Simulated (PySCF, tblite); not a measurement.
# C2H7FGeO, a complex of two parts: infrared bands, NMR shifts, interaction energy, spin-spin couplings and electronic excitations

Aim: the infrared bands, NMR shifts, interaction energy, spin-spin couplings and electronic excitations of `[F][GeH3]` with `C1CO1`.

Computed with tblite 0.8.0 and PySCF 2.14.0; each step states its level. No surroundings beyond the atoms listed, unless a continuum is named. Atoms count from 0, parts from 1.

## 1. Starting point

12 atoms, charge 0, multiplicity 1; geometry: rigid parts in contact. Parts: 1 = atoms 0–4, `[F][GeH3]`, charge 0; 2 = atoms 5–11, `C1CO1`, charge 0.

## 2. Search for minima with GFN2-xTB

Job settings and geometry (Å):

```
{"job": {"kind": "dock", "xc": "GFN2-xTB", "basis": "xTB"}, "charge": 0, "multiplicity": 1, "parts": [{"atoms": "0-4", "charge": 0, "multiplicity": 1}, {"atoms": "5-11", "charge": 0, "multiplicity": 1}]}
Ge    -0.125004     0.016270     0.058511
F      1.436396    -0.187154    -0.668931
H     -1.067012    -0.186989    -1.081966
H     -0.164110    -1.052424     1.100526
H     -0.080270     1.410298     0.591860
C     -3.349854    -2.305768    -2.611840
C     -1.964778    -2.556139    -2.217530
O     -2.657648    -1.428716    -1.776995
H     -4.148153    -2.871261    -2.144643
H     -3.562103    -1.939005    -3.609654
H     -1.166773    -2.372470    -2.927976
H     -1.752574    -3.305067    -1.462966
```

Level: GFN2-xTB search for minima from random contacts, gas phase.

Command:

```bash
> OMP_NUM_THREADS=1 python cluster_run.py task.json out
```

This one command runs all jobs of the session in turn.

Output:

```text
step      E/eV     max force
  0    -505.39803    0.561
  1    -505.40421    0.270
  2    -505.40703    0.157
  3    -505.40788    0.156
  4    -505.41114    0.137
  5    -505.41361    0.186
  6    -505.41621    0.178
  7    -505.41848    0.108
  8    -505.42018    0.109
  9    -505.42192    0.148
 10    -505.42424    0.209
 11    -505.42682    0.188
 12    -505.42922    0.153
 13    -505.43158    0.118
 14    -505.43442    0.201
 15    -505.43825    0.259
 16    -505.44218    0.201
 17    -505.44412    0.093
 18    -505.44497    0.083
 19    -505.44612    0.124
 20    -505.44750    0.161
 21    -505.44903    0.128
 22    -505.45015    0.097
 23    -505.45088    0.072
 24    -505.45146    0.096
 25    -505.45213    0.105
 26    -505.45290    0.076
 27    -505.45377    0.092
 28    -505.45494    0.111
 29    -505.45695    0.173
 30    -505.46056    0.256
 31    -505.46656    0.285
 32    -505.47571    0.304
 33    -505.48771    0.396
 34    -505.49953    0.472
 35    -505.50358    0.536
 36    -505.52835    0.523
 37    -505.55238    0.465
 38    -505.58531    0.276
 39    -505.59489    0.297
 40    -505.60122    0.167
 41    -505.60447    0.163
 42    -505.60717    0.154
 43    -505.60945    0.132
 44    -505.61087    0.121
 45    -505.61186    0.072
 46    -505.61276    0.073
 47    -505.61376    0.090
 48    -505.61475    0.085
 49    -505.61570    0.075
 50    -505.61682    0.088
 51    -505.61859    0.147
 52    -505.62155    0.217
 53    -505.62626    0.266
 54    -505.63267    0.273
 55    -505.64013    0.219
 56    -505.64675    0.162
 57    -505.65082    0.148
 58    -505.65340    0.133
 59    -505.65464    0.113
 60    -505.65589    0.088
 61    -505.65671    0.064
 62    -505.65792    0.070
 63    -505.65856    0.076
 64    -505.65936    0.064
 65    -505.65970    0.060
 66    -505.65996    0.045
 67    -505.66026    0.048
 68    -505.66068    0.057
 69    -505.66110    0.060
 70    -505.66142    0.040
 71    -505.66161    0.035
 72    -505.66173    0.033
 73    -505.66184    0.027
 74    -505.66197    0.033
 75    -505.66214    0.039
 76    -505.66236    0.040
 77    -505.66264    0.045
 78    -505.66296    0.052
 79    -505.66328    0.049
 80    -505.66356    0.042
 81    -505.66384    0.046
 82    -505.66420    0.059
 83    -505.66483    0.080
 84    -505.66613    0.117
 85    -505.66830    0.172
 86    -505.67150    0.189
 87    -505.67633    0.171
 88    -505.67803    0.127
 89    -505.67449    0.510
 90    -505.68059    0.074
 91    -505.68122    0.058
 92    -505.68212    0.105
 93    -505.68267    0.083
 94    -505.68339    0.043
 95    -505.68355    0.034
 96    -505.68375    0.026
 97    -505.68388    0.030
 98    -505.68397    0.027
 99    -505.68411    0.030
100    -505.68432    0.033
101    -505.68465    0.051
102    -505.68508    0.065
103    -505.68564    0.061
104    -505.68631    0.058
105    -505.68709    0.059
106    -505.68806    0.074
107    -505.68939    0.089
108    -505.69116    0.156
109    -505.69335    0.150
110    -505.69447    0.339
111    -505.69805    0.158
112    -505.70010    0.099
113    -505.70219    0.151
114    -505.70311    0.102
115    -505.70424    0.066
116    -505.70521    0.080
117    -505.70586    0.100
118    -505.70637    0.095
119    -505.70709    0.073
120    -505.70758    0.072
121    -505.70806    0.041
122    -505.70838    0.035
123    -505.70855    0.034
124    -505.70867    0.032
125    -505.70879    0.029
126    -505.70892    0.026
127    -505.70908    0.035
128    -505.70928    0.045
129    -505.70945    0.045
130    -505.70968    0.045
131    -505.70997    0.064
132    -505.71031    0.063
133    -505.71077    0.061
134    -505.71144    0.080
135    -505.71262    0.090
136    -505.71431    0.120
137    -505.71656    0.194
138    -505.71833    0.154
139    -505.72063    0.264
140    -505.72234    0.086
141    -505.72323    0.097
142    -505.72425    0.114
143    -505.72481    0.070
144    -505.72518    0.048
145    -505.72540    0.034
146    -505.72561    0.046
147    -505.72579    0.029
148    -505.72595    0.026
149    -505.72606    0.017
150    -505.72609    0.017
151    -505.72612    0.014

distinct minima (kcal/mol above the one taken): 0.00
binding energy -9.954 kcal/mol
```

Hardware: 1 thread of Intel Xeon at 2.50GHz, shared host.

Along the way:

```csv
step,energy from step 0 (eV),largest force (eV/Å)
0,0.0000,0.5611
6,-0.0182,0.1786
12,-0.0312,0.1523
18,-0.0469,0.0835
24,-0.0534,0.0959
30,-0.0625,0.2553
36,-0.1303,0.5221
42,-0.2091,0.1540
48,-0.2167,0.0857
54,-0.2346,0.2731
60,-0.2579,0.0879
66,-0.2619,0.0448
72,-0.2637,0.0320
78,-0.2649,0.0521
84,-0.2681,0.1175
90,-0.2826,0.0738
96,-0.2857,0.0257
102,-0.2871,0.0645
108,-0.2931,0.1557
114,-0.3051,0.1021
120,-0.3096,0.0718
126,-0.3109,0.0264
132,-0.3123,0.0626
138,-0.3203,0.1542
144,-0.3272,0.0487
150,-0.3281,0.0171
151,-0.3281,0.0136
```

Close pairs (by a distance rule), those that changed most:

```csv
bond,before (Å),after (Å),change (Å)
Ge0–F1,1.735,1.752,+0.017
Ge0–H4,1.493,1.507,+0.013
Ge0–H3,1.493,1.488,-0.005
Ge0–H2,1.493,1.489,-0.004
C6–O7,1.395,1.398,+0.003
C5–O7,1.395,1.397,+0.003
C5–C6,1.462,1.460,-0.002
C6–H10,1.084,1.083,-0.001
```

Contacts between the parts in the structure taken on (a selection, picked against the atoms' radii; other short pairs can be missing):

```csv
atoms,distance (Å),kind (by distance and angle),angle (°)
Ge0···O7,2.71,tetrel bond,176
```

## 3. Infrared spectrum: GFN2-xTB

Job settings and geometry (Å):

```
{"job": {"kind": "ir", "xc": "GFN2-xTB", "basis": "xTB"}, "charge": 0, "multiplicity": 1, "parts": [{"atoms": "0-4", "charge": 0, "multiplicity": 1}, {"atoms": "5-11", "charge": 0, "multiplicity": 1}]}
Ge    -0.643618     0.043133    -0.237991
F     -0.092781    -0.272825    -1.870562
H     -2.040100     0.540267    -0.378422
H     -0.386519    -1.214089     0.515233
H      0.307106     1.142939     0.157765
C     -2.722407    -1.954171    -2.423189
C     -1.775350    -2.948629    -1.927145
O     -2.274371    -1.938946    -1.099643
H     -3.765208    -2.221614    -2.553846
H     -2.358361    -1.147306    -3.047052
H     -0.729717    -2.857533    -2.193847
H     -2.120560    -3.949653    -1.692905
```

Level: GFN2-xTB harmonic vibrations, gas phase.

Output:

```text
mode    cm-1     km/mol
  1      45.6      6.02
  2      90.8      1.10
  3      95.0      4.24
  4     134.7     19.08
  5     142.6     20.77
  6     295.3      0.09
  7     468.9    139.47
  8     562.1    107.74
  9     575.6     57.97
 10     727.0    178.21
 11     788.9    205.46
 12     817.0      1.95
 13     849.3    184.92
 14     973.6      4.45
 15    1007.6     55.47
 16    1028.0      0.05
 17    1091.8      0.20
 18    1104.2      1.02
 19    1125.8      0.04
 20    1140.1     11.44
 21    1331.9     24.82
 22    1426.1      0.03
 23    1490.2     13.33
 24    1935.3    221.71
 25    2033.1    387.60
 26    2091.2    471.72
 27    3031.3     11.73
 28    3032.1     24.60
 29    3050.3      4.33
 30    3064.4     32.34
```

The strongest bands and the atoms that carry them:

```csv
cm⁻¹,km/mol,atoms
727,178.2,"H2 33 %, H3 33 %, H4 30 %"
789,205.5,"H3 42 %, H2 41 %, H4 15 %"
849,184.9,"H4 52 %, H2 24 %, H3 23 %"
1935,221.7,H4 86 %
2033,387.6,"H2 48 %, H3 37 %, H4 13 %"
2091,471.7,"H3 55 %, H2 43 %"
```

Strongest bands of the parts alone (cm⁻¹, km/mol): part 1: 784 (196), 2070 (469), 2071 (469); part 2: 1013 (45), 3038 (29), 3050 (67). Tight-binding stretches of bonds to Ge, As and heavier atoms can be hundreds of cm⁻¹ off.

On forming the cluster at 298.15 K and 1 atm (harmonic, kcal/mol): zero-point energy +1.16, all enthalpy terms beyond the electronic energy +1.36, −TΔS +9.05.

## 4. Shielding tensors: PBE0/pcSseg-1

Settings changed since step 3:

```diff
@@ -1,2 +1,2 @@
-{"job": {"kind": "ir", "xc": "GFN2-xTB", "basis": "xTB"}, "charge": 0, "multiplicity": 1, "parts": [{"atoms": "0-4", "charge": 0, "multiplicity": 1}, {"atoms": "5-11", "charge": 0, "multiplicity": 1}]}
+{"job": {"kind": "nmr", "xc": "PBE0", "basis": "pcSseg-1"}, "charge": 0, "multiplicity": 1, "parts": [{"atoms": "0-4", "charge": 0, "multiplicity": 1}, {"atoms": "5-11", "charge": 0, "multiplicity": 1}]}
 Ge    -0.643618     0.043133    -0.237991
```

With the program's defaults for keys left out, this is: GIAO PBE0/pcSseg-1 NMR shielding, non-relativistic, gas phase.

Output:

```text
coarse grid: 45560 points
cycle   1  E = -2331.5479513683  dE = -1.821e-01  |g| = 1.121e+00  |ddm| = 2.996e+00
cycle   2  E = -2331.3518442460  dE =  1.961e-01  |g| = 1.557e+00  |ddm| = 1.459e+00
cycle   3  E = -2331.6745656908  dE = -3.227e-01  |g| = 2.113e-01  |ddm| = 9.969e-01
cycle   4  E = -2331.6806584972  dE = -6.093e-03  |g| = 6.032e-02  |ddm| = 1.265e-01
cycle   5  E = -2331.6809888092  dE = -3.303e-04  |g| = 5.462e-03  |ddm| = 3.260e-02
cycle   6  E = -2331.6809919440  dE = -3.135e-06  |g| = 2.320e-03  |ddm| = 4.673e-03
final grid: 95872 points
cycle   7  E = -2331.6809210141  dE =  1.596e-06  |g| = 3.934e-03  |ddm| = 3.884e-03
cycle   8  E = -2331.6809160580  dE =  4.956e-06  |g| = 6.698e-03  |ddm| = 5.910e-03
cycle   9  E = -2331.6809236142  dE = -7.556e-06  |g| = 7.356e-05  |ddm| = 3.714e-03
cycle  10  E = -2331.6809236151  dE = -8.272e-10  |g| = 2.998e-05  |ddm| = 5.412e-05
converged SCF energy = -2331.6809236151

GIAO shielding tensors (ppm)
atom      isotropic    diamagn.    paramagn.     s11        s22        s33       span
  0 Ge    1354.232    2757.875   -1403.642   1225.991   1264.867   1571.840    345.849
  1 F      467.842     478.608     -10.766    421.827    489.834    491.866     70.039
  2 H       26.368      31.052      -4.684     19.538     23.858     35.708     16.170
  3 H       26.365      31.603      -5.238     19.534     23.853     35.709     16.176
  4 H       26.543      30.099      -3.556     19.759     21.896     37.975     18.216
  5 C      147.924     252.765    -104.841     95.488    162.426    185.858     90.370
  6 C      147.921     249.839    -101.918     95.399    162.459    185.903     90.505
  7 O      338.108     392.629     -54.522    178.634    401.753    433.936    255.302
  8 H       29.233      26.888       2.344     23.345     25.965     38.388     15.043
  9 H       29.090      31.604      -2.515     22.599     29.127     35.543     12.944
 10 H       29.076      31.709      -2.633     22.557     29.136     35.534     12.977
 11 H       29.234      26.983       2.252     23.349     25.963     38.391     15.043

== part 1 alone, relaxed ==
coarse grid: 20136 points
cycle   1  E = -2177.9821175641  dE = -6.740e-01  |g| = 1.022e+00  |ddm| = 2.009e+00
cycle   2  E = -2177.8295345028  dE =  1.526e-01  |g| = 1.408e+00  |ddm| = 1.229e+00
cycle   3  E = -2178.0705337954  dE = -2.410e-01  |g| = 2.118e-01  |ddm| = 8.687e-01
cycle   4  E = -2178.0765582676  dE = -6.024e-03  |g| = 5.504e-02  |ddm| = 1.236e-01
cycle   5  E = -2178.0768245510  dE = -2.663e-04  |g| = 3.469e-03  |ddm| = 2.713e-02
cycle   6  E = -2178.0768258000  dE = -1.249e-06  |g| = 4.799e-04  |ddm| = 2.836e-03
final grid: 40760 points
cycle   7  E = -2178.0768092492  dE = -1.371e-09  |g| = 6.740e-04  |ddm| = 8.245e-04
cycle   8  E = -2178.0768091925  dE =  5.676e-08  |g| = 9.379e-04  |ddm| = 8.375e-04
cycle   9  E = -2178.0768093051  dE = -1.126e-07  |g| = 8.908e-05  |ddm| = 4.804e-04
cycle  10  E = -2178.0768093059  dE = -8.531e-10  |g| = 5.033e-06  |ddm| = 4.540e-05
converged SCF energy = -2178.0768093059

GIAO shielding tensors (ppm)
atom      isotropic    diamagn.    paramagn.     s11        s22        s33       span
  0 Ge    1347.914    2755.345   -1407.431   1227.390   1227.450   1588.903    361.513
  1 F      456.378     476.660     -20.282    398.432    485.284    485.419     86.987
  2 H       26.424      28.246      -1.822     19.974     22.286     37.012     17.038
  3 H       26.423      28.243      -1.820     19.975     22.284     37.010     17.035
  4 H       26.422      28.241      -1.820     19.975     22.283     37.007     17.032

== part 2 alone, relaxed ==
coarse grid: 5744 points
cycle   1  E = -153.5183217697  dE =  4.667e-01  |g| = 5.043e-01  |ddm| = 2.210e+00
cycle   2  E = -153.4469602706  dE =  7.136e-02  |g| = 8.109e-01  |ddm| = 8.766e-01
cycle   3  E = -153.5664517623  dE = -1.195e-01  |g| = 4.767e-02  |ddm| = 5.539e-01
cycle   4  E = -153.5668494845  dE = -3.977e-04  |g| = 1.774e-02  |ddm| = 3.709e-02
cycle   5  E = -153.5669206435  dE = -7.116e-05  |g| = 4.506e-03  |ddm| = 1.430e-02
cycle   6  E = -153.5669247650  dE = -4.122e-06  |g| = 1.458e-04  |ddm| = 3.117e-03
final grid: 55112 points
cycle   7  E = -153.5951331548  dE = -1.168e-05  |g| = 9.435e-03  |ddm| = 1.384e-02
cycle   8  E = -153.5951118203  dE =  2.133e-05  |g| = 1.450e-02  |ddm| = 1.150e-02
cycle   9  E = -153.5951490836  dE = -3.726e-05  |g| = 1.099e-03  |ddm| = 7.461e-03
cycle  10  E = -153.5951493418  dE = -2.582e-07  |g| = 8.892e-05  |ddm| = 8.242e-04
cycle  11  E = -153.5951493436  dE = -1.779e-09  |g| = 1.426e-05  |ddm| = 7.242e-05
cycle  12  E = -153.5951493436  dE = -4.115e-11  |g| = 2.935e-06  |ddm| = 1.074e-05
converged SCF energy = -153.5951493436

GIAO shielding tensors (ppm)
atom      isotropic    diamagn.    paramagn.     s11        s22        s33       span
  0 C      148.576     249.534    -100.959     94.860    161.944    188.924     94.064
  1 C      148.582     249.532    -100.950     94.859    161.970    188.918     94.059
  2 O      348.924     393.768     -44.844    193.843    409.455    443.474    249.631
  3 H       29.285      29.540      -0.255     23.609     26.782     37.463     13.854
  4 H       29.287      29.543      -0.256     23.610     26.784     37.466     13.856
  5 H       29.286      29.540      -0.254     23.610     26.782     37.465     13.855
  6 H       29.286      29.540      -0.254     23.611     26.781     37.464     13.853
```

Wall time 57 s (1 thread of Intel Xeon at 2.50GHz, shared host); peak memory 0.67 GiB.

The references, computed at this level on geometries of the same kind, shield at (ppm): 1H TMS 31.72, 13C TMS 186.9, 19F CFCl3 170.9, 17O H2O 336.1, 73Ge GeMe4 1331. Their shielding less the atom's gives the shift. The references are single molecules in the gas phase, so shifts against H2O, NH3, PH3, H3PO4 or CFCl3 are not on the usual liquid scales and can be off by tens of ppm. Atoms listed in one row are averaged.

```csv
atoms,environment,σ (ppm),δ (ppm)
"C5, C6","carbon bonded to C, O, 2 H",147.9,39.0
"H2, H3",hydrogen on a germanium bonded to F,26.37,5.35
H4,hydrogen on a germanium bonded to F,26.54,5.17
"H9, H10","hydrogen on a carbon bonded to C, O",29.08,2.63
"H8, H11","hydrogen on a carbon bonded to C, O",29.23,2.48
Ge0,"germanium bonded to F, 3 H",1354,-23
F1,fluorine bonded to Ge,467.8,-296.9
O7,oxygen bonded to 2 C,338.1,-2.0
```

Charges from the same density, by scheme (e):

```csv
atoms,Mulliken,IAO,Hirshfeld,ESP fit
Ge0,0.61,0.83,0.40,0.42
F1,-0.53,-0.56,-0.25,-0.32
"C5, C6",-0.03,-0.09,-0.01,-0.17
O7,-0.45,-0.39,-0.12,-0.22
```

Mayer bond orders: Ge0–F1 0.74, C5–C6 1.06, C6–O7 0.91, O7–C5 0.91.

Ring of atoms C5, C6, O7: NICS(0) -46.7, NICS(1) -6.0, NICS(1)zz -24.1 ppm (means of both faces).

In rings of three or four atoms NICS is ruled by the nearby σ bonds, so it says little on aromaticity.

Against the parts alone, each relaxed by itself:

```csv
atom,σ alone (ppm),σ in the cluster,shift on binding (ppm)
F1,456.38,467.84,-11.46
O7,348.92,338.11,+10.82
Ge0,1347.91,1354.23,-6.32
C6,148.58,147.92,+0.66
C5,148.58,147.92,+0.65
H10,29.29,29.08,+0.21
H9,29.29,29.09,+0.20
H4,26.42,26.54,-0.12
H3,26.42,26.37,+0.06
```

[end of part 1 of 4]
